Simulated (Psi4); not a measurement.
# AuF (SMILES [F][Au]) at HF/def2-TZVPP (density fitting, core potential, sweep point 8)

Aim: the energy of AuF. Input form: a Python script.

The results are computed with Psi4 1.11.

7 further runs of the same task are left out: 7 set aside as unsound or not needed.

### 1 Starting point

The species is AuF (2 atoms), meant as a singlet with charge 0. As SMILES, `[F][Au]`. The coordinates come from a PBE0-D4/def2-TZVP relaxation.

Bond lengths: F1–Au2 1.939 Å.

### 2 The energy at HF/def2-TZVPP (density fitting, core potential, sweep point 8)

calc.py

```python
import psi4

psi4.set_memory('1600 MB')
psi4.set_num_threads(1)
psi4.core.set_output_file('output.dat', False)

geom = psi4.geometry("""
0 1
F      0.839700    -0.327100     0.415300
Au    -0.810300     0.267000    -0.411300
symmetry c1
""")

options = {'basis': 'def2-TZVPP', 'scf_type': 'df', 'guess': 'sadno'}
psi4.set_options(options)

energy_value = psi4.energy("hf")
print(f'total energy {energy_value:.8f} hartree = {energy_value * 27.211386:.5f} eV')
```

On the command line:

```bash
$ python calc.py
```

output.dat:

```text
=> Loading Basis Set <=

    Name: DEF2-TZVPP
    Role: ORBITAL
    Keyword: BASIS

    !!!  WARNING: ECP capability is in beta. Please check occupations closely.  !!!

         ---------------------------------------------------------
                                   SCF
                              RHF Reference
                        1 Threads,   1525 MiB Core
         ---------------------------------------------------------

  ==> Geometry <==

    Molecular point group: c1
    Full point group: C_inf_v

    Geometry (in Angstrom), charge = 0, multiplicity = 1:

       Center              X                  Y                   Z               Mass
    ------------   -----------------  -----------------  -----------------  -----------------
         F           -0.000000000000     0.000000000000     1.768191614063    18.998403162730
         AU           0.000000000000    -0.000000000000    -0.170550857231   196.966568790000

  Running in c1 symmetry.

  Rotational constants: A = ************  B =      0.25884  C =      0.25884 [cm^-1]
  Rotational constants: A = ************  B =   7759.80216  C =   7759.80216 [MHz]
  Nuclear repulsion =   46.674225362259456

  Charge       = 0
  Multiplicity = 1
  Electrons    = 28
  Nalpha       = 14
  Nbeta        = 14

  ==> Algorithm <==

  SCF Algorithm Type is DF.
  DIIS enabled.
  MOM disabled.
  Fractional occupation disabled.
  Guess Type is SADNO.
  Energy threshold   = 1.00e-06
  Density threshold  = 1.00e-06
  Integral threshold = 1.00e-12

  ==> Primary Basis <==

  Basis Set: DEF2-TZVPP
    Blend: DEF2-TZVPP
    Number of shells: 27
    Number of basis functions: 87
    Number of Cartesian functions: 107
    Spherical Harmonics?: true
    Max angular momentum: 4

  Core potential: DEF2-TZVPP
    Number of shells: 4
    Number of ECP primitives: 14
    Number of ECP core electrons: 60
    Max angular momentum: 3

   => Loading Basis Set <=

    Name: (DEF2-TZVPP AUX)
    Role: JKFIT
    Keyword: DF_BASIS_SCF

  ==> Integral Setup <==

  DFHelper Memory: AOs need 0.021 GiB; user supplied 1.118 GiB.
  SCF_SUBTYPE=INCORE selected. In-core MEM_DF algorithm will be used.
  Using in-core AOs.

  ==> MemDFJK: Density-Fitted J/K Matrices <==

    J tasked:                   Yes
    K tasked:                   Yes
    wK tasked:                   No
    Memory [MiB]:              1144
    Algorithm:                 Core
    Schwarz Cutoff:           1E-12
    Mask sparsity (%):       0.2378
    Fitting Condition:        1E-10

   => Auxiliary Basis Set <=

  Basis Set: (DEF2-TZVPP AUX)
    Blend: DEF2-UNIVERSAL-JKFIT
    Number of shells: 76
    Number of basis functions: 324
    Number of Cartesian functions: 458
    Spherical Harmonics?: true
    Max angular momentum: 6

  Minimum eigenvalue in the overlap matrix is 1.3099985956E-02.
  Reciprocal condition number of the overlap matrix is 3.4768899677E-03.
    Using symmetric orthogonalization.

  ==> Pre-Iterations <==

   -------------------------------------------------------
    Irrep   Nso     Nmo     Nalpha   Nbeta   Ndocc  Nsocc
   -------------------------------------------------------
     A         87      87      14      14      14       0
   -------------------------------------------------------
    Total      87      87      14      14      14       0
   -------------------------------------------------------

  ==> Iterations <==

                           Total Energy        Delta E     RMS |[F,P]|

   @DF-RHF iter   1:  -234.02870515441273   -2.34029e+02   1.41965e-02 ADIIS/DIIS
   @DF-RHF iter   2:  -234.13306600245562   -1.04361e-01   6.49853e-03 ADIIS/DIIS
   @DF-RHF iter   3:  -234.21563748132505   -8.25715e-02   2.61021e-03 ADIIS/DIIS
   @DF-RHF iter   4:  -234.23366669410882   -1.80292e-02   4.06197e-04 ADIIS/DIIS
   @DF-RHF iter   5:  -234.23703839603678   -3.37170e-03   2.12318e-04 ADIIS/DIIS
   @DF-RHF iter   6:  -234.23834195448180   -1.30356e-03   1.14009e-04 ADIIS/DIIS
   @DF-RHF iter   7:  -234.23863016462732   -2.88210e-04   3.26044e-05 DIIS
   @DF-RHF iter   8:  -234.23866996051370   -3.97959e-05   8.40966e-06 DIIS
   @DF-RHF iter   9:  -234.23867153667180   -1.57616e-06   2.61377e-06 DIIS
   @DF-RHF iter  10:  -234.23867161449118   -7.78194e-08   8.58950e-07 DIIS
  Energy and wave function converged.

  ==> Post-Iterations <==

    Orbital Energies [Eh]
    ---------------------

    Doubly Occupied:

       1A    -26.174250     2A     -4.741222     3A     -2.784246
       4A     -2.776680     5A     -2.776679     6A     -1.434854
       7A     -0.593520     8A     -0.572226     9A     -0.572226
      10A     -0.498876    11A     -0.498876    12A     -0.464992
      13A     -0.464991    14A     -0.417635

    Virtual:

      15A     -0.023087    16A      0.071477    17A      0.071477
      18A      0.135830    19A      0.264385    20A      0.400292
      21A      0.401691    22A      0.401691    23A      0.425866
      24A      0.425866    25A      0.754269    26A      0.754269
      27A      0.754699    28A      0.865176    29A      0.913173
      30A      0.913173    31A      1.260711    32A      1.322095
      33A      1.322095    34A      1.334806    35A      1.334806
      36A      1.343596    37A      1.343598    38A      1.464169
      39A      1.705441    40A      1.705442    41A      1.736596
      42A      1.736596    43A      1.835356    44A      2.377186
      45A      2.377186    46A      2.410593    47A      2.577704
      48A      2.577704    49A      2.986880    50A      3.775797
      51A      3.775797    52A      3.825202    53A      3.998489
      54A      3.998489    55A      4.000538    56A      4.000538
      57A      4.106813    58A      4.106814    59A      4.129146
      60A      4.234122    61A      4.530980    62A      4.530980
      63A      4.536586    64A      4.536586    65A      4.544867
      66A      4.544867    67A      4.576026    68A      4.576027
      69A      5.120747    70A      7.507977    71A      7.507977
      72A      7.519862    73A      7.519862    74A      7.554252
      75A      7.554252    76A      7.607164    77A      8.996300
      78A      8.996300    79A      9.127919    80A      9.127919
      81A      9.443585    82A     24.229468    83A     24.229468
      84A     28.429393    85A     44.333447    86A     58.518160
      87A    205.286744

    Final Occupation by Irrep:
              A
    DOCC [    14 ]
    NA   [    14 ]
    NB   [    14 ]

  @DF-RHF Final Energy:  -234.23867161449118

   => Energetics <=

    Nuclear Repulsion Energy =             46.6742253622594561
    One-Electron Energy =                -472.2833136092624500
    Two-Electron Energy =                 191.3704166325118194
    Total Energy =                       -234.2386716144911816

Computation Completed

Properties will be evaluated at   0.000000,   0.000000,   0.000000 [a0]

Properties computed using the SCF density matrix

 Multipole Moments:

 ------------------------------------------------------------------------------------
     Multipole            Electronic (a.u.)      Nuclear  (a.u.)        Total (a.u.)
 ------------------------------------------------------------------------------------

 L = 1.  Multiply by 2.5417464519 to convert [e a0] to [Debye]
 Dipole X            :          0.0000003           -0.0000000            0.0000003
 Dipole Y            :          0.0000002            0.0000000            0.0000002
 Dipole Z            :        -26.1917412           23.9489872           -2.2427540
 Magnitude           :                                                    2.2427540

 ------------------------------------------------------------------------------------

	total time  =          1 seconds =       0.02 minutes
```

The script printed:

```text
total energy -234.23867161 hartree = -6373.95891 eV
```

It took 1.9 s on 1 thread of Intel Xeon 6975P-C (Granite Rapids), shared host; peak memory 0.23 GiB.

### 3 Results

At HF/def2-TZVPP (density fitting, core potential, sweep point 8):

```
     quantity          value
 total energy  -234.23867 Eh
dipole moment         5.70 D
  HOMO energy      -11.36 eV
  LUMO energy       -0.63 eV
HOMO–LUMO gap       10.74 eV
```
